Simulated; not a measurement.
# Sb5Ru3: one candidate of a structure search, part 3 of 4

Aim: relax a trial structure of Sb5Ru3 and see where it ends.

DFT PBE, scalar-relativistic, plane waves, PAW. The steps go on from the part before.

### Step 4. Spin check on a coarse mesh

input.yaml reads:

```yaml
crystal:
  lattice:
    - [5.5793258219, 0.0, 0.0]
    - [0.0, 5.5793258219, 0.0]
    - [0.0, 0.0, 5.5793258219]
  atoms:
    - { symbol: Sb, position: [0.0, 0.5, 0.5] }
    - { symbol: Sb, position: [0.5, 0.0, 0.5] }
    - { symbol: Sb, position: [0.5, 0.5, 0.0] }
    - { symbol: Sb, position: [0.5, 0.5, 0.5] }
    - { symbol: Sb, position: [0.0, 0.0, 0.0] }
    - { symbol: Ru, position: [0.5, 0.0, 0.0], spin: 1.0 }
    - { symbol: Ru, position: [0.0, 0.5, 0.0], spin: 1.0 }
    - { symbol: Ru, position: [0.0, 0.0, 0.5], spin: 1.0 }
basis:
  ecutwfc: 420
kpoints:
  mp_grid: { grid: [4, 4, 4] }
hamiltonian:
  xc: pbe
scf:
  occupations: { method: gaussian, width: 0.1 }
  lower_state_search: "off"
output:
  forces: true
  stress: true
  eigenvalues: true
  populations: true
magnetization:
  spin_polarized: true
```

Run with:

```
> dft run input.yaml --threads 1 --pin off --max-ram 2560MiB --backend cpu --events-out ev --progress --plain --runs-dir out
```

Output, cut to the lines that bear on the results:

```text
[...]
SCF converged after 20 iterations
Magnetization: 0.0000 μB (61.5000 up, 61.5000 down)
Absolute magnetization: 0.0000 μB (∫|ρ↑−ρ↓|, with the PAW one-centre terms)
Spin contamination: 0.0000 ħ² per cell (⟨S²⟩ above its minimum at these occupations)
[...]
Free energy (F): -50054.143247 eV
[...]
E sigma→0 (E₀):  -50054.125640 eV
Entropy (-TS):   -0.035213 eV (-4.402 meV/atom)
Fermi energy:    14.178451 eV
[...]
  P = ⅓ Tr σ = -0.0081 GPa (-0.081 kbar)
--- Band table (eV; the first three rows and the last of 20) ---
[...]
--- Löwdin populations: 8 sites ---
  site symbol       q [e]    m [muB]
     0     Sb     14.8557     0.0000
     1     Sb     14.8557     0.0000
     2     Sb     14.8557     0.0000
     3     Sb     14.6914     0.0000
     4     Sb     14.7142     0.0000
     5     Ru     16.1872     0.0000
     6     Ru     16.1872     0.0000
     7     Ru     16.1872     0.0000
  spilling = 0.003786 (of n_electrons = 123.000000)
```

Wall time 31 s (1 thread of AMD EPYC 7B13 (Zen 3), shared host); peak memory 0.65 GiB.

By site:

| atom | Löwdin electrons |
| --- | --- |
| Sb1 | 14.86 |
| Sb2 | 14.86 |
| Sb3 | 14.86 |
| Sb4 | 14.69 |
| Sb5 | 14.71 |
| Ru6 | 16.19 |
| Ru7 | 16.19 |
| Ru8 | 16.19 |

The Löwdin counts miss 0.47 of the 123 electrons, which the atomic orbitals do not span, so they are no charges.

The same cell is solved with trial moments on Ru. The largest site moment that stays is 0.00 μB and the cell's total 0.00 μB. The workflow keeps spin only above 0.25 μB on a site, so the next run goes without spin.

[end of part 3 of 4]
